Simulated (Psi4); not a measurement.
**B3LYP/def2-SVP (core potential) run of C2H4I2 (1,2-diiodoethane)**

What is the energy change on altering one bond length of C2H4I2 (1,2-diiodoethane) at B3LYP/def2-SVP (core potential)? 

The calculation is run with Psi4 1.11.

**1. The system as given**

C2H4I2 has 8 atoms, charge 0, and is taken as a singlet. As SMILES, `ICCI`. The shape is that of a PBE0-D4/def2-TZVP optimisation. This is one conformer, not always the lowest.

Bond lengths: I1–C2 2.154 Å, C2–C3 1.495 Å, C3–I4 2.154 Å, C2–H5 1.087 Å, C2–H6 1.087 Å, C3–H7 1.087 Å, C3–H8 1.087 Å. Some angles: I1–C2–C3 109.3°, C2–C3–I4 109.3°, I1–C2–H5 105.6°, I1–C2–H6 105.6°, C3–C2–H5 112.9°, C3–C2–H6 112.9°, C2–C3–H7 112.9°, C2–C3–H8 112.9°, I4–C3–H7 105.6°, I4–C3–H8 105.6°.

**2. The energy at B3LYP/def2-SVP (core potential)**

Input file c2h4i2.in:

```
memory 2.2 GB

molecule molecule1 {
  0 1
  I     -1.435820     1.715660    -1.122080
  C      0.245030     0.554940    -0.437170
  C     -0.245030    -0.554990     0.437100
  I      1.435860    -1.715340     1.122510
  H      0.739580     0.197190    -1.336260
  H      0.888660     1.254410     0.089510
  H     -0.739830    -0.197230     1.336040
  H     -0.888440    -1.254620    -0.089660
  units angstrom
  symmetry c1
  no_reorient
  no_com
}

set basis def2-SVP
set puream true
set e_convergence 1e-09
set d_convergence 1e-08
set scf_type pk
set dft_radial_points 99
set dft_spherical_points 590

energy_value, wavefunction = energy('b3lyp', return_wfn=True)
oeprop(wavefunction, 'MAYER_INDICES', 'MULLIKEN_CHARGES', 'LOWDIN_CHARGES')
print_variables()
```

The run is started by

```console
$ psi4 -i c2h4i2.in -o c2h4i2.out -n 1
```

c2h4i2.out, cut to the lines that bear on the results:

```text
[...]
    !!!  WARNING: ECP capability is in beta. Please check occupations closely.  !!!
[...]
  Running in c1 symmetry.
[...]
  Nuclear repulsion =  260.779775063449677
[...]
  Multiplicity = 1
[...]
  Nalpha       = 33
  Nbeta        = 33
[...]
    Number of basis functions: 100
[...]
   @RKS iter   1:  -673.80540208283219   -5.40719e+00   7.57818e-03 ADIIS/DIIS
[...]
   @RKS iter  10:  -674.15000140652592   -9.89075e-12   7.03204e-09 DIIS
[...]
    Orbital Energies [Eh]
    ---------------------
    Doubly Occupied:
       1A    -10.251290     2A    -10.251192     3A     -6.843775
       4A     -6.843774     5A     -4.870944     6A     -4.870944
       7A     -4.856060     8A     -4.856059     9A     -4.855606
      10A     -4.855606    11A     -1.918778    12A     -1.918777
      13A     -1.914167    14A     -1.914164    15A     -1.913754
      16A     -1.913753    17A     -1.901141    18A     -1.901140
      19A     -1.901138    20A     -1.901137    21A     -0.820273
      22A     -0.724934    23A     -0.663413    24A     -0.616948
      25A     -0.503176    26A     -0.441586    27A     -0.415292
      28A     -0.406063    29A     -0.332286    30A     -0.266801
      31A     -0.266696    32A     -0.264388    33A     -0.261001
[...]
  @RKS Final Energy:  -674.15000140652592
   => Energetics <=
    Nuclear Repulsion Energy =            260.7797750634496765
    One-Electron Energy =               -1660.3609275850333233
    Two-Electron Energy =                 771.5987263756710490
    DFT Exchange-Correlation Energy =     -46.1675752606134324
    Empirical Dispersion Energy =           0.0000000000000000
    VV10 Nonlocal Energy =                  0.0000000000000000
    Total Energy =                       -674.1500014065259165
[...]
 Multipole Moments:
 ------------------------------------------------------------------------------------
     Multipole            Electronic (a.u.)      Nuclear  (a.u.)        Total (a.u.)
 ------------------------------------------------------------------------------------
 L = 1.  Multiply by 2.5417464519 to convert [e a0] to [Debye]
 Dipole X            :         -0.0018377            0.0018330           -0.0000047
 Dipole Y            :         -0.0141740            0.0140785           -0.0000956
 Dipole Z            :         -0.0189409            0.0188217           -0.0001192
 Magnitude           :                                                    0.0001528
[...]
  Mulliken Charges: (a.u.)
   Center  Symbol    Alpha    Beta     Spin     Total
       1     I    12.52095 12.52095  0.00000 -0.04190
       2     C     3.06742  3.06742  0.00000 -0.13484
       3     C     3.06742  3.06742  0.00000 -0.13484
       4     I    12.52095 12.52095  0.00000 -0.04190
       5     H     0.45582  0.45582  0.00000  0.08837
       6     H     0.45581  0.45581  0.00000  0.08837
       7     H     0.45581  0.45581  0.00000  0.08837
       8     H     0.45581  0.45581  0.00000  0.08837
   Total alpha = 33.00000, Total beta = 33.00000, Total charge =  0.00000
[...]
```

Wall time 19 s (1 thread of Intel Xeon Platinum 8375C at 2.90GHz (Ice Lake), shared host); peak memory 0.95 GiB.

**3. The distorted shape: energy and gradient at B3LYP/def2-SVP (core potential)**

Input file c2h4i2.py:

```python
import psi4

psi4.set_memory('2200 MB')
psi4.set_num_threads(1)
psi4.set_output_file('output.dat', False)

mol = psi4.geometry("""
I     -1.043758     2.603635    -1.821520
C      0.637092     1.442915    -1.136610
C     -0.245030    -0.554990     0.437100
I      1.435860    -1.715340     1.122510
H      1.131642     1.085165    -2.035700
H      1.280722     2.142385    -0.609930
H     -0.739830    -0.197230     1.336040
H     -0.888440    -1.254620    -0.089660
units angstrom
symmetry c1
""")

options = {'basis': 'def2-SVP', 'reference': 'rks', 'puream': True, 'e_convergence': 1e-09, 'd_convergence': 1e-08, 'scf_type': 'pk', 'dft_radial_points': 99, 'dft_spherical_points': 590}
psi4.set_options(options)

E, wfn = psi4.gradient('b3lyp', return_wfn=True)
psi4.oeprop(wfn, 'WIBERG_LOWDIN_INDICES', 'QUADRUPOLE', 'MAYER_INDICES')
print('gradient / Eh bohr^-1')
print(E.np.round(6))
print(f'energy = {wfn.energy():.10f} Eh')
```

The run is started by

```console
$ python c2h4i2.py
```

output.dat, cut to the lines that bear on the results:

```text
[...]
  Running in c1 symmetry.
[...]
  Nuclear repulsion =  227.077701874129303
[...]
  Multiplicity = 1
[...]
  Nalpha       = 33
  Nbeta        = 33
[...]
    Number of basis functions: 100
[...]
   @RKS iter   1:  -673.69252054422077   -5.95142e+00   7.10361e-03 ADIIS/DIIS
[...]
   @RKS iter  11:  -674.00232428352263   -6.82121e-12   2.78556e-09 DIIS
[...]
    Orbital Energies [Eh]
    ---------------------
    Doubly Occupied:
       1A    -10.268611     2A    -10.268559     3A     -6.847065
       4A     -6.847063     5A     -4.873663     6A     -4.873662
       7A     -4.860290     8A     -4.860289     9A     -4.858461
      10A     -4.858460    11A     -1.921502    12A     -1.921498
      13A     -1.917612    14A     -1.917610    15A     -1.916124
      16A     -1.916122    17A     -1.904786    18A     -1.904785
      19A     -1.904737    20A     -1.904736    21A     -0.745936
      22A     -0.739472    23A     -0.634080    24A     -0.629015
      25A     -0.447847    26A     -0.439987    27A     -0.371503
      28A     -0.367238    29A     -0.317222    30A     -0.280298
      31A     -0.263240    32A     -0.262126    33A     -0.231046
[...]
  @RKS Final Energy:  -674.00232428352263
   => Energetics <=
    Nuclear Repulsion Energy =            227.0777018741293034
    One-Electron Energy =               -1593.0956986703336042
    Two-Electron Energy =                 738.0141158440361551
    DFT Exchange-Correlation Energy =     -45.9984433313545296
    Empirical Dispersion Energy =           0.0000000000000000
    VV10 Nonlocal Energy =                  0.0000000000000000
    Total Energy =                       -674.0023242835226256
[...]
  -Total Gradient:
     Atom            X                  Y                   Z
    ------   -----------------  -----------------  -----------------
       1       -0.003823529089     0.006069151823    -0.004099995587
       2        0.028303357484     0.006357231205    -0.007666835904
       3       -0.028299941675    -0.006354921159     0.007670739982
       4        0.003822374422    -0.006066607099     0.004101688978
       5       -0.000383342640     0.017220022959     0.000895670088
       6       -0.002212796386     0.004271531720    -0.016566519603
       7        0.000389268946    -0.017222588120    -0.000897094886
       8        0.002204607509    -0.004273828646     0.016562337292
[...]
```

On the terminal:

```text
gradient / Eh bohr^-1
[[-0.003824  0.006069 -0.0041  ]
 [ 0.028303  0.006357 -0.007667]
 [-0.0283   -0.006355  0.007671]
 [ 0.003822 -0.006067  0.004102]
 [-0.000383  0.01722   0.000896]
 [-0.002213  0.004272 -0.016567]
 [ 0.000389 -0.017223 -0.000897]
 [ 0.002205 -0.004274  0.016562]]
energy = -674.0023242835 Eh
```

Run time: 27 s. Hardware: 1 thread of Intel Xeon Platinum 8375C at 2.90GHz (Ice Lake), shared host; peak memory 0.89 GiB.

**4. Results**

At B3LYP/def2-SVP (core potential):

```
                                                         quantity          value
                                        first shape: total energy  -674.15000 Eh
                                       first shape: dipole moment         0.00 D
                                         first shape: HOMO energy       -7.10 eV
                                         first shape: LUMO energy       -1.54 eV
                                       first shape: HOMO–LUMO gap        5.57 eV
                                    distorted shape: total energy  -674.00232 Eh
                                   distorted shape: dipole moment         0.00 D
                                     distorted shape: HOMO energy       -6.29 eV
                                     distorted shape: LUMO energy       -3.34 eV
                                   distorted shape: HOMO–LUMO gap        2.94 eV
                        distorted shape: largest force on an atom     1.543 eV/Å
energy change with the C2–C3 bond stretched from 1.495 to 2.692 Å       4.018 eV
```

One bond (distorted shape) is far stretched, which a spin-restricted single reference describes badly; a broken-symmetry solution may lie lower. With the C2–C3 bond stretched from 1.495 to 2.692 Å the energy rises by 4.02 eV (93 kcal/mol). The first shape isn't relaxed at this level, so the change isn't measured from a minimum. A restricted reference can't describe the breaking bond well at this length. Mulliken charges (first shape) run from -0.13 on C2 to +0.09 on H5; they depend strongly on the basis.
